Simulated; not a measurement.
**AuS2: a trial structure relaxed**

Where does AuS2 go from the start given, 2H molybdenite type (P6_3/mmc, No. 194)?

Method: DFT PBE, scalar-relativistic, plane waves, PAW.

3 further runs of the same task are left out: 3 set aside as unsound or not needed.

## 1. The system as given

It takes space group P6_3/mmc (No. 194, hexagonal). The conventional cell has a = 3.232 Å, b = 3.232 Å, c = 12.569 Å, α = 90.00°, β = 90.00°, γ = 120.00°. S (site symmetry 3m) is surrounded by 3 Au at 2.42 Å. Around Au (site symmetry -6m2) lie 6 S at 2.42 Å.

Coordinates:

```cif
data_structure
_symmetry_space_group_name_H-M 'P 1'
_symmetry_Int_Tables_number 1
_cell_length_a 3.2315
_cell_length_b 3.2315
_cell_length_c 12.5693
_cell_angle_alpha 90.000
_cell_angle_beta 90.000
_cell_angle_gamma 120.000
_cell_volume 113.67
loop_
_atom_site_label
_atom_site_type_symbol
_atom_site_fract_x
_atom_site_fract_y
_atom_site_fract_z
_atom_site_occupancy
S1 S 0.33333 0.66667 0.62750 1
S2 S 0.66667 0.33333 0.12750 1
S3 S 0.33333 0.66667 0.87250 1
S4 S 0.66667 0.33333 0.37250 1
Au1 Au 0.33333 0.66667 0.25000 1
Au2 Au 0.66667 0.33333 0.75000 1
```

This is candidate A: 2H molybdenite type (P6_3/mmc, No. 194).

## 2. A first look at the start (candidate A)

input.yaml

```yaml
crystal:
  lattice:
    - [3.231513323, 0.0, 0.0]
    - [-1.6157566615, 2.7985726304, 0.0]
    - [0.0, 0.0, 12.5692616816]
  atoms:
    - { symbol: S, position: [0.3333333333, 0.6666666667, 0.6275] }
    - { symbol: S, position: [0.6666666667, 0.3333333333, 0.1275] }
    - { symbol: S, position: [0.3333333333, 0.6666666667, 0.8725] }
    - { symbol: S, position: [0.6666666667, 0.3333333333, 0.3725] }
    - { symbol: Au, position: [0.3333333333, 0.6666666667, 0.25] }
    - { symbol: Au, position: [0.6666666667, 0.3333333333, 0.75] }
basis:
  ecutwfc: 420
kpoints:
  mp_grid: { grid: [6, 6, 2] }
hamiltonian:
  xc: pbe
scf:
  occupations: { method: gaussian, width: 0.1 }
  lower_state_search: "off"
output:
  forces: true
  stress: true
  eigenvalues: true
```

Run with:

```bash
> dft run input.yaml --threads 1 --pin off --max-ram 2560MiB --backend cpu --events-out ev --progress --plain --runs-dir out
```

Log (excerpt; [...] marks lines left out):

```text
Warning: RAYON_NUM_THREADS=1 ignored (pool sized by the plan → 1); use --threads N
[...]
Pseudopotentials: kind: paw
Pseudopotential: S, paw, valence charge 6, recommended cutoff 420 eV (normal), S.paw
Pseudopotential: Au, paw, valence charge 19, recommended cutoff 420 eV (normal), Au.paw
Functional definition: PBE
[...]
Crystal: 6 atoms, lattice volume = 113.672 Å³
Basis set: ecut = 420 eV, 2275 PW (Γ), exchange–correlation on 48×48×180 points (8 copies of the dense FFT grid, shifted against one another)
Bands: 38, of which v1, the nominal top of the filled ones, is band 31 counted from 1 (30 counted from 0)
Symmetry: 24 space group operations
Space group: P63/mmc (ITA 194), of the structure as read, at distance tolerance 4.8e-5 Å
[...]
SCF converged after 7 iterations
Free energy (F): -29902.179474 eV
[...]
E sigma→0 (E₀):  -29902.163477 eV
Entropy (-TS):   -0.031994 eV (-5.332 meV/atom)
Fermi energy:    10.642790 eV
[...]
--- Forces (eV/Å), atoms counted from 1 ---
  atom   1  S      0.00000000     0.00000000    -1.71246657
  atom   2  S      0.00000000    -0.00000000    -1.71246657
  atom   3  S     -0.00000000     0.00000000     1.71246657
  atom   4  S     -0.00000000    -0.00000000     1.71246657
  atom   5  Au     0.00000000    -0.00000000     0.00000000
  atom   6  Au     0.00000000     0.00000000     0.00000000
[...]
--- Stress (GPa, compression-positive) ---
       19.188958       0.000000       0.000000
       -0.000000      19.188958       0.000000
        0.000000       0.000000      16.355951
  P = ⅓ Tr σ = 18.2446 GPa (182.446 kbar)
--- Band table (eV; the first three rows and the last of 14) ---
[...]
```

Run time: 1.7 s. Hardware: 1 thread of Intel Xeon 6975P-C (Granite Rapids), shared host; peak memory 0.4 GiB.

From the probe: pressure 18.2 GPa, largest force 1.71 eV/Å, gap on this mesh none (metal). With stress or forces this large, a rough relaxation on a coarse mesh goes ahead of the careful one.

## 3. Coarse relaxation (candidate A)

input.yaml, as its differences from that of step 2:

```diff
@@ -25 +25,6 @@
   eigenvalues: true
+relax:
+  adjacent_minimum: "off"
+  f_tol: 0.04
+  max_steps: 70
+  cell: { stress_tol: 0.4 }
```

Run with:

```bash
> dft run input.yaml --threads 1 --pin off --max-ram 2560MiB --backend cpu --events-out ev --progress --plain --runs-dir out
```

Log:

```text
Warning: RAYON_NUM_THREADS=1 ignored (pool sized by the plan → 1); use --threads N
Engine: dft, x86_64-unknown-linux-gnu
Pseudopotentials: kind: paw
Pseudopotential: S, paw, valence charge 6, recommended cutoff 420 eV (normal), S.paw
Pseudopotential: Au, paw, valence charge 19, recommended cutoff 420 eV (normal), Au.paw
Functional definition: PBE
  parameter kappa = 0.804
  parameter beta = 0.06672455060314922
  exchange = pbe_x(kappa = kappa, mu = beta*pi^2/3)
  correlation = pbe_c(beta = beta)
Crystal: 6 atoms, lattice volume = 113.672 Å³
Basis set: ecut = 420 eV, 2275 PW (Γ), exchange–correlation on 48×48×180 points (8 copies of the dense FFT grid, shifted against one another)
Bands: 38, of which v1, the nominal top of the filled ones, is band 31 counted from 1 (30 counted from 0)
Symmetry: 24 space group operations
Space group: P63/mmc (ITA 194), of the structure as read, at distance tolerance 4.8e-5 Å
k-points: 14 of 72
Non-local potential: S, projectors of the file, l = 0: 2, l = 1: 2, l = 2: 2
Non-local potential: Au, projectors of the file, l = 0: 3, l = 1: 2, l = 2: 2, l = 3: 1
PAW form: soft (Blöchl's): semilocal exchange-correlation on the pseudo side does not see the compensation charge
PAW one-centre angular grid: S, 110 points (default); XC on 64 Gauss nodes
PAW one-centre angular grid: Au, 590 points (default); XC on 64 Gauss nodes
Initial density: superposition of atomic densities (neutral atoms: chi_scale 0, normalization atom), corrected by the library's trained network
Initial wavefunctions: pseudopotential atomic-orbital guess
Functional: x = pbe(κ = 0.804, μ = 0.2195149727645171), c = pbe(β = 0.06672455060314922)
SCF iter   1: F=—  HF=-29902.176144 eV  |F-HF|=—  |Δ(HF+E_count)|=         —  Δρ=3.97e-3  dr2=1.46e-2  ethr=1.77e-3  ⟨swp⟩=6.6  Hψ=2243  notcnv=0
preconditioner: auto → LDOS  [metal: Δε(μ)=0.089 eV  Ē_g=9.484 eV  σ=0.100 eV  W_gap=0.42  n_scr=38 (ndim 8)  ℏωp=23.6 eV  f_vac=0.033  D(μ)=6.31/eV (n_scr^D=66)  β→1.0]
SCF iter   2: F=—  HF=-29902.179778 eV  |F-HF|=—  |Δ(HF+E_count)|=   3.63e-3  Δρ=1.69e-3  dr2=3.09e-3  ethr=2.36e-5  ⟨swp⟩=2.0  Hψ=961  notcnv=0
SCF iter   3: F=—  HF=-29902.179884 eV  |F-HF|=—  |Δ(HF+E_count)|=   1.06e-4  Δρ=7.71e-4  dr2=1.13e-3  ethr=4.98e-6  ⟨swp⟩=2.0  Hψ=823  notcnv=0
SCF iter   4: F=—  HF=-29902.179693 eV  |F-HF|=—  |Δ(HF+E_count)|=   1.91e-4  Δρ=3.13e-4  dr2=1.26e-4  ethr=1.83e-6  ⟨swp⟩=2.0  Hψ=748  notcnv=0
SCF iter   5: F=—  HF=-29902.179680 eV  |F-HF|=—  |Δ(HF+E_count)|=   1.35e-5  Δρ=1.03e-4  dr2=1.49e-5  ethr=2.04e-7  ⟨swp⟩=2.4  Hψ=803  notcnv=0
SCF iter   6: F=—  HF=-29902.179474 eV  |F-HF|=—  |Δ(HF+E_count)|=   2.05e-4  Δρ=2.13e-5  dr2=6.66e-7  ethr=2.40e-8  ⟨swp⟩=2.0  Hψ=760  notcnv=0
SCF iter   7: F=-29902.179474 eV  HF=-29902.179474 eV  |F-HF|=5.88e-8  |Δ(HF+E_count)|=   7.47e-8  Δρ=4.90e-6  dr2=6.56e-8  ethr=1.61e-10  ⟨swp⟩=10.1  Hψ=2467  notcnv=0
SCF 1 converged in 7 iterations: F = -29902.179474 eV  dr2 = 6.56e-8
relax step   1: F+E_penalty+E_count = -29902.17947433 eV  Δ(F+E_penalty+E_count) = +0.000e0 eV  max|allowed force component| = 1.712e0 eV/Å  Δτ_max = 0.0000 Å  P = +18.245 GPa  Ω = 113.672 Å³  (7 SCF iters, dr2 threshold 1.00e-7 eV, accepted)
Crystal: 6 atoms, lattice volume = 126.805 Å³
Basis set: ecut = 420 eV, 2467 PW (Γ), exchange–correlation on 48×48×180 points (8 copies of the dense FFT grid, shifted against one another)
Initial density: handed on by an earlier stage of this run
Initial wavefunctions: those handed on with the density
iter 1 solved again at ethr=7.17e-4 eV; its pass at ethr=3.10e-3 eV (dr2=4.45e-1 eV) is discarded
SCF iter   1: F=—  HF=-29903.195823 eV  |F-HF|=—  |Δ(HF+E_count)|=         —  Δρ=1.27e-2  dr2=4.52e-1  ethr=7.17e-4  ⟨swp⟩=1.0  Hψ=2854  notcnv=0
preconditioner: auto → LDOS  [metal: Δε(μ)=0.020 eV  Ē_g=8.779 eV  σ=0.100 eV  W_gap=0.11  n_scr=38 (ndim 8)  ℏωp=22.4 eV  f_vac=0.034  D(μ)=10.15/eV (n_scr^D=110)  β→1.0]
SCF iter   2: F=—  HF=-29903.138038 eV  |F-HF|=—  |Δ(HF+E_count)|=   5.78e-2  Δρ=8.43e-3  dr2=1.69e-1  ethr=7.17e-4  ⟨swp⟩=1.0  Hψ=532  notcnv=0
SCF iter   3: F=—  HF=-29903.115231 eV  |F-HF|=—  |Δ(HF+E_count)|=   2.28e-2  Δρ=3.06e-3  dr2=3.10e-2  ethr=2.72e-4  ⟨swp⟩=2.1  Hψ=859  notcnv=0
SCF iter   4: F=—  HF=-29903.108134 eV  |F-HF|=—  |Δ(HF+E_count)|=   7.10e-3  Δρ=9.99e-4  dr2=1.09e-3  ethr=4.99e-5  ⟨swp⟩=2.6  Hψ=922  notcnv=0
SCF iter   5: F=—  HF=-29903.108024 eV  |F-HF|=—  |Δ(HF+E_count)|=   1.10e-4  Δρ=1.84e-4  dr2=6.64e-5  ethr=1.77e-6  ⟨swp⟩=2.0  Hψ=823  notcnv=0
SCF iter   6: F=—  HF=-29903.107890 eV  |F-HF|=—  |Δ(HF+E_count)|=   1.34e-4  Δρ=5.20e-5  dr2=5.03e-6  ethr=1.07e-7  ⟨swp⟩=2.0  Hψ=645  notcnv=0
SCF iter   7: F=-29903.107893 eV  HF=-29903.107893 eV  |F-HF|=7.78e-8  |Δ(HF+E_count)|=   2.56e-6  Δρ=1.08e-5  dr2=2.93e-7  ethr=9.68e-10  ⟨swp⟩=9.4  Hψ=2402  notcnv=0
SCF 2 converged in 7 iterations: F = -29903.107893 eV  dr2 = 2.93e-7
relax step   2: F+E_penalty+E_count = -29903.10789281 eV  Δ(F+E_penalty+E_count) = -9.284e-1 eV  max|allowed force component| = 3.496e-3 eV/Å  Δτ_max = 0.0261 Å  P = +2.733 GPa  Ω = 126.805 Å³  energy of the carried Pulay correction = -2.215e-3 eV  (7 SCF iters, dr2 threshold 6.00e-7 eV, accepted)
Crystal: 6 atoms, lattice volume = 136.091 Å³
Basis set: ecut = 420 eV, 2629 PW (Γ), exchange–correlation on 48×48×180 points (8 copies of the dense FFT grid, shifted against one another)
iter 1 solved again at ethr=1.21e-4 eV; its pass at ethr=3.10e-3 eV (dr2=7.49e-2 eV) is discarded
SCF iter   1: F=—  HF=-29903.299575 eV  |F-HF|=—  |Δ(HF+E_count)|=         —  Δρ=5.63e-3  dr2=7.69e-2  ethr=1.21e-4  ⟨swp⟩=1.2  Hψ=2626  notcnv=0
preconditioner: auto → LDOS  [metal: Δε(μ)=0.027 eV  Ē_g=8.551 eV  σ=0.100 eV  W_gap=0.15  n_scr=38 (ndim 8)  ℏωp=21.6 eV  f_vac=0.076  D(μ)=7.68/eV (n_scr^D=66)  β→1.0]
SCF iter   2: F=—  HF=-29903.288070 eV  |F-HF|=—  |Δ(HF+E_count)|=   1.15e-2  Δρ=3.43e-3  dr2=2.12e-2  ethr=1.21e-4  ⟨swp⟩=1.0  Hψ=532  notcnv=0
SCF iter   3: F=—  HF=-29903.285608 eV  |F-HF|=—  |Δ(HF+E_count)|=   2.46e-3  Δρ=1.14e-3  dr2=4.44e-3  ethr=3.42e-5  ⟨swp⟩=1.9  Hψ=743  notcnv=0
SCF iter   4: F=—  HF=-29903.285053 eV  |F-HF|=—  |Δ(HF+E_count)|=   5.54e-4  Δρ=5.46e-4  dr2=5.09e-4  ethr=7.17e-6  ⟨swp⟩=2.4  Hψ=745  notcnv=0
SCF iter   5: F=—  HF=-29903.284900 eV  |F-HF|=—  |Δ(HF+E_count)|=   1.54e-4  Δρ=9.02e-5  dr2=1.90e-5  ethr=8.20e-7  ⟨swp⟩=2.0  Hψ=831  notcnv=0
SCF iter   6: F=—  HF=-29903.284900 eV  |F-HF|=—  |Δ(HF+E_count)|=   2.27e-7  Δρ=1.80e-5  dr2=7.54e-7  ethr=3.07e-8  ⟨swp⟩=2.1  Hψ=794  notcnv=0
SCF iter   7: F=-29903.284900 eV  HF=-29903.284900 eV  |F-HF|=3.77e-8  |Δ(HF+E_count)|=   1.29e-7  Δρ=5.03e-6  dr2=9.15e-8  ethr=9.68e-10  ⟨swp⟩=5.6  Hψ=1940  notcnv=0
SCF 3 converged in 7 iterations: F = -29903.284900 eV  dr2 = 9.15e-8
relax step   3: F+E_penalty+E_count = -29903.28489999 eV  Δ(F+E_penalty+E_count) = -1.770e-1 eV  max|allowed force component| = 8.891e-2 eV/Å  Δτ_max = 0.0734 Å  P = +0.307 GPa  Ω = 136.091 Å³  energy of the carried Pulay correction = -3.642e-3 eV  (7 SCF iters, dr2 threshold 6.00e-7 eV, accepted)
[... from here on, the SCF cycles and remarks between the steps are left out ...]
relax step   4: F+E_penalty+E_count = -29903.32947607 eV  Δ(F+E_penalty+E_count) = -4.458e-2 eV  max|allowed force component| = 1.450e-2 eV/Å  Δτ_max = 0.0285 Å  P = -0.690 GPa  Ω = 139.737 Å³  energy of the carried Pulay correction = -4.173e-3 eV  (7 SCF iters, dr2 threshold 6.00e-7 eV, accepted)
relax step   5: F+E_penalty+E_count = -29903.38003131 eV  Δ(F+E_penalty+E_count) = -5.056e-2 eV  max|allowed force component| = 1.861e-2 eV/Å  Δτ_max = 0.0492 Å  P = -0.907 GPa  Ω = 135.542 Å³  energy of the carried Pulay correction = -3.560e-3 eV  (6 SCF iters, dr2 threshold 6.00e-7 eV, accepted)
relax step   6: F+E_penalty+E_count = -29903.44648765 eV  Δ(F+E_penalty+E_count) = -6.646e-2 eV  max|allowed force component| = 2.006e-1 eV/Å  Δτ_max = 0.0669 Å  P = -0.004 GPa  Ω = 128.915 Å³  energy of the carried Pulay correction = -2.549e-3 eV  (7 SCF iters, dr2 threshold 6.00e-7 eV, accepted)
relax step   7: F+E_penalty+E_count = -29903.55843286 eV  Δ(F+E_penalty+E_count) = -1.119e-1 eV  max|allowed force component| = 4.812e-1 eV/Å  Δτ_max = 0.0738 Å  P = +0.879 GPa  Ω = 122.847 Å³  energy of the carried Pulay correction = -1.573e-3 eV  (7 SCF iters, dr2 threshold 6.00e-7 eV, accepted)
relax step   8: F+E_penalty+E_count = -29903.62418344 eV  Δ(F+E_penalty+E_count) = -6.575e-2 eV  max|allowed force component| = 4.532e-1 eV/Å  Δτ_max = 0.1020 Å  P = +2.664 GPa  Ω = 115.936 Å³  energy of the carried Pulay correction = -3.999e-4 eV  (6 SCF iters, dr2 threshold 6.00e-7 eV, accepted)
relax step   9: F+E_penalty+E_count = -29903.77836558 eV  Δ(F+E_penalty+E_count) = -1.542e-1 eV  max|allowed force component| = 1.852e-1 eV/Å  Δτ_max = 0.1908 Å  P = -0.464 GPa  Ω = 112.216 Å³  energy of the carried Pulay correction = +2.614e-4 eV  (6 SCF iters, dr2 threshold 6.00e-7 eV, accepted)
relax step  10: F+E_penalty+E_count = -29903.78709957 eV  Δ(F+E_penalty+E_count) = -8.734e-3 eV  max|allowed force component| = 6.410e-2 eV/Å  Δτ_max = 0.0520 Å  P = +0.232 GPa  Ω = 112.837 Å³  energy of the carried Pulay correction = +1.494e-4 eV  (6 SCF iters, dr2 threshold 6.00e-7 eV, accepted)
relax step  11: F+E_penalty+E_count = -29903.78822840 eV  Δ(F+E_penalty+E_count) = -1.129e-3 eV  max|allowed force component| = 1.572e-2 eV/Å  Δτ_max = 0.0073 Å  P = -0.227 GPa  Ω = 113.837 Å³  energy of the carried Pulay correction = -2.942e-5 eV  (6 SCF iters, dr2 threshold 6.00e-7 eV, accepted)
relax step  12: F+E_penalty+E_count = -29903.79046641 eV  Δ(F+E_penalty+E_count) = -2.238e-3 eV  max|allowed force component| = 5.786e-3 eV/Å  Δτ_max = 0.0159 Å  P = +0.006 GPa  Ω = 112.948 Å³  energy of the carried Pulay correction = +1.294e-4 eV  (6 SCF iters, dr2 threshold 4.38e-7 eV, accepted)
Basis set: ecut = 420 eV, 2165 PW (Γ), exchange–correlation on 48×48×144 points (8 copies of the dense FFT grid, shifted against one another)
Initial wavefunctions: pseudopotential atomic-orbital guess (no wavefunctions were taken with the density)
iter 1 solved again at ethr=2.35e-7 eV; its pass at ethr=3.10e-3 eV (dr2=1.46e-4 eV) is discarded
SCF iter   1: F=—  HF=-29903.779403 eV  |F-HF|=—  |Δ(HF+E_count)|=         —  Δρ=1.54e-3  dr2=7.89e-5  ethr=2.35e-7  ⟨swp⟩=3.0  Hψ=3378  notcnv=0
preconditioner: auto → Resta (q_TF=auto, 2.469 Å⁻¹)  ε∞=8.7  [insulator: Δε(μ)=0.126 eV  Ē_g=8.526 eV  σ=0.100 eV  W_gap=0.59  n_scr=38 (ndim 8)  ℏωp=23.7 eV  f_vac=0.003  D(μ)=3.96/eV (n_scr^D=38)  ε∞_Penn≈8.7]
SCF iter   2: F=—  HF=-29903.791207 eV  |F-HF|=—  |Δ(HF+E_count)|=   1.18e-2  Δρ=7.79e-4  dr2=1.81e-5  ethr=1.27e-7  ⟨swp⟩=2.0  Hψ=808  notcnv=0
SCF iter   3: F=—  HF=-29903.795059 eV  |F-HF|=—  |Δ(HF+E_count)|=   3.85e-3  Δρ=6.91e-5  dr2=3.91e-7  ethr=2.91e-8  ⟨swp⟩=2.0  Hψ=826  notcnv=0
SCF iter   4: F=—  HF=-29903.795079 eV  |F-HF|=—  |Δ(HF+E_count)|=   1.97e-5  Δρ=4.90e-6  dr2=3.96e-8  ethr=6.30e-10  ⟨swp⟩=2.3  Hψ=869  notcnv=0
SCF iter   5: F=—  HF=-29903.795079 eV  |F-HF|=—  |Δ(HF+E_count)|=   2.12e-8  Δρ=1.71e-6  dr2=6.71e-9  ethr=6.39e-11  ⟨swp⟩=2.2  Hψ=711  notcnv=0
SCF iter   6: F=-29903.795079 eV  HF=-29903.795079 eV  |F-HF|=6.55e-11  |Δ(HF+E_count)|=   1.76e-9  Δρ=3.96e-7  dr2=2.28e-10  ethr=6.19e-12  ⟨swp⟩=4.2  Hψ=1773  notcnv=0
SCF 13 converged in 6 iterations: F = -29903.795079 eV  dr2 = 2.28e-10
relax step  13: F+E_penalty+E_count = -29903.79507910 eV  Δ(F+E_penalty+E_count) = -4.613e-3 eV  max|allowed force component| = 6.163e-3 eV/Å  Δτ_max = 0.0000 Å  P = +0.098 GPa  Ω = 112.948 Å³  stress off target by 1.39e-1 GPa  SCF on the basis re-selected at this cell (its energy is not comparable with the rows above)  (6 SCF iters)
basis re-selected at this cell: Δ(F+E_penalty+E_count) = -4.613e-3 eV, ΔP = +0.092 GPa vs the last step (what re-selecting the basis moved, of the pressure what is left beyond the Pulay correction that the steps carried, after the strain that the cell walked since its last selection, with what the two solves' SCF thresholds leave and, on support functions, any second-order correction that the steps lacked; it is no measure of the basis error at this ecutwfc). The dense FFT grid was sized anew with the basis: this SCF ran on 24×24×72 points, the steps before it on 24×24×90, so part of this shift can come from that change (see relax.cell in the input reference). This SCF's stress stands 1.39e-1 GPa from its target on what of the cell is left free (relax.cell.stress_tol is 4.00e-1 GPa) and its largest allowed force component is 6.16e-3 eV/Å (relax.f_tol is 4.00e-2 eV/Å): within both
SCF converged after 6 iterations
Free energy (F): -29903.795079 eV
Harris-Foulkes:  -29903.795079 eV  (|F-HF|=6.55e-11)
Internal energy: -29903.775305 eV  (E = F + TS)
E sigma→0 (E₀):  -29903.785192 eV
Entropy (-TS):   -0.019774 eV (-3.296 meV/atom)
Fermi energy:    10.583028 eV
--- Per-component energies (eV) ---
  E_band       = -702.951362
  E_kinetic    = 1622.546138
  E_local      = -6092.505113  (includes V_loc(G=0)·N_el)
  E_nonlocal   = 264.325673
  E_hartree    = 2568.054738
  E_xc         = -838.646221
  E_vxc        = -892.730533  (∫ρ·V_xc dr)
  E_paw        = -21812.774190  (= ΣΔE_a)
  E_vpaw       = -740.700558  (= ΣTr[D̂ρ^β])
  E_aug_tail   = 0.002791  (compensation charges beyond the density's cutoff)
  E_ewald      = -5614.779122
  E_smearing   = -0.019774  (= −TS)
  E_closure    = 0.000000  (closes the sum)
  Σ components = -29903.795079   (vs F -29903.795079, Δ=0.00e0)
--- Forces (eV/Å), atoms counted from 1 ---
  atom   1  S      0.00000000    -0.00000000     0.00616266
  atom   2  S      0.00000000     0.00000000     0.00616266
  atom   3  S      0.00000000     0.00000000    -0.00616266
  atom   4  S      0.00000000    -0.00000000    -0.00616266
  atom   5  Au     0.00000000     0.00000000     0.00000000
  atom   6  Au    -0.00000000    -0.00000000     0.00000000
  max |Σ_I F_I| component: 5.09e-17 eV/Å
--- Stress (GPa, compression-positive) ---
        0.139497      -0.000000       0.000000
        0.000000       0.139497       0.000000
        0.000000       0.000000       0.014980
  P = ⅓ Tr σ = 0.0980 GPa (0.980 kbar)
--- Band table (eV; the first three rows and the last of 14) ---
  k-point 0: bands = ["-95.2072", "-95.2072", "-46.7314", "-46.7314", "-46.5912", "-46.5912", "-46.5912", "-46.5912", "-4.2702", "-3.4083", "-2.8893", "-1.3355", "3.3882", "5.3454", "5.3933", "5.3933", "5.4547", "5.4547", "5.7744", "5.7744", "5.9347", "5.9347", "7.1872", "7.6325", "7.9146", "9.8817", "9.8817", "10.0436", "10.0436", "10.8243", "10.8243", "10.8336", "11.0383", "11.0383", "13.1547", "14.6054", "16.9225", "17.7355"]
  k-point 1: bands = ["-95.2072", "-95.2072", "-46.7314", "-46.7314", "-46.5912", "-46.5912", "-46.5912", "-46.5912", "-3.9940", "-3.9940", "-1.9982", "-1.9982", "4.2977", "4.2977", "5.4174", "5.4174", "5.4174", "5.4174", "5.8608", "5.8608", "5.8608", "5.8608", "7.1625", "7.1625", "9.6250", "9.6250", "9.9577", "9.9577", "9.9577", "9.9577", "10.9349", "10.9349", "10.9349", "10.9349", "14.0548", "14.0548", "16.8014", "16.8014"]
  k-point 2: bands = ["-95.2072", "-95.2072", "-46.7311", "-46.7311", "-46.5940", "-46.5940", "-46.5919", "-46.5919", "-3.9979", "-3.2039", "-2.6871", "-1.3431", "3.6789", "5.0852", "5.2544", "5.5019", "5.5837", "5.5916", "5.6103", "5.7059", "5.7889", "5.7973", "6.9409", "7.1253", "8.2142", "8.5585", "9.3927", "9.7424", "10.0089", "10.1303", "10.3653", "10.7321", "11.1474", "11.7606", "14.2422", "14.6670", "16.7364", "17.5317"]
  k-point 13: bands = ["-95.2070", "-95.2070", "-46.7299", "-46.7299", "-46.5996", "-46.5996", "-46.5988", "-46.5988", "-2.3644", "-2.3644", "-1.8779", "-1.8779", "4.3696", "4.3696", "4.5398", "4.5398", "4.9215", "4.9215", "6.0092", "6.0092", "6.6220", "6.6220", "6.8489", "6.8489", "7.0727", "7.0727", "7.4602", "7.4602", "9.6814", "9.6814", "10.2657", "10.2657", "10.7127", "10.7127", "15.1215", "15.1215", "15.9639", "15.9639"]
--- Relaxed structure (12 steps of the walk, 12 accepted, 1 SCFs on fresh bases) ---
  F+E_penalty+E_count = -29903.79507910 eV   max|allowed force component| = 6.163e-3 eV/Å   (the final SCF, on the basis selected at the relaxed cell)
  cell:  # Å, volume = 112.9484 Å³
    - [3.5639603478803834, 0.0, 0.0]
    - [-1.7819801739401917, 3.0864801993448374, 0.0]
    - [0.0, 0.0, 10.267949182796485]
  atoms:
    - { symbol: S, position: [0.3333333333333334, 0.6666666666666669, 0.5985839468500596] }
    - { symbol: S, position: [0.6666666666666666, 0.3333333333333334, 0.09858394685005964] }
    - { symbol: S, position: [0.3333333333333334, 0.6666666666666669, 0.9014160531499406] }
    - { symbol: S, position: [0.6666666666666666, 0.3333333333333334, 0.40141605314994044] }
    - { symbol: Au, position: [0.3333333333333334, 0.6666666666666669, 0.25] }
    - { symbol: Au, position: [0.6666666666666666, 0.3333333333333334, 0.7500000000000001] }
```

Run time: 23 s. Hardware: 1 thread of Intel Xeon 6975P-C (Granite Rapids), shared host; peak memory 0.44 GiB.

The steps of the relaxation:

| step | energy from step 1 (eV/cell) | largest force component (eV/Å) | pressure (GPa) | volume (Å³) |
| --- | --- | --- | --- | --- |
| 1 | 0.0000 | 1.7125 | 18.24 | 113.67 |
| 2 | -0.9284 | 0.0035 | 2.73 | 126.80 |
| 3 | -1.1054 | 0.0889 | 0.31 | 136.09 |
| 4 | -1.1500 | 0.0145 | -0.69 | 139.74 |
| 5 | -1.2006 | 0.0186 | -0.91 | 135.54 |
| 6 | -1.2670 | 0.2006 | 0.00 | 128.91 |
| 7 | -1.3790 | 0.4812 | 0.88 | 122.85 |
| 8 | -1.4447 | 0.4532 | 2.66 | 115.94 |
| 9 | -1.5989 | 0.1852 | -0.46 | 112.22 |
| 10 | -1.6076 | 0.0641 | 0.23 | 112.84 |
| 11 | -1.6088 | 0.0157 | -0.23 | 113.84 |
| 12 | -1.6110 | 0.0058 | 0.01 | 112.95 |
| 13 | -1.6156 | 0.0062 | 0.10 | 112.95 |

Step 1 is the start. Step 13 repeats the geometry before it on a plane-wave basis chosen anew for that cell, so its energy need not be comparable with the rows above.

|  | before | after | change |
| --- | --- | --- | --- |
| a (Å) | 3.232 | 3.564 | +10.3 % |
| b (Å) | 3.232 | 3.564 | +10.3 % |
| c (Å) | 12.569 | 10.268 | -18.3 % |
| volume (Å³/atom) | 18.95 | 18.82 | -0.6 % |
| shortest distance (Å) | 2.419 | 2.579 | +6.6 % |
| space group (0.01 Å) | P6_3/mmc | P6_3/mmc | same |

Forces and stress were held to the start's 24 operations: a distortion of lower symmetry was not tested.

(Continued in part 2 of 2.)
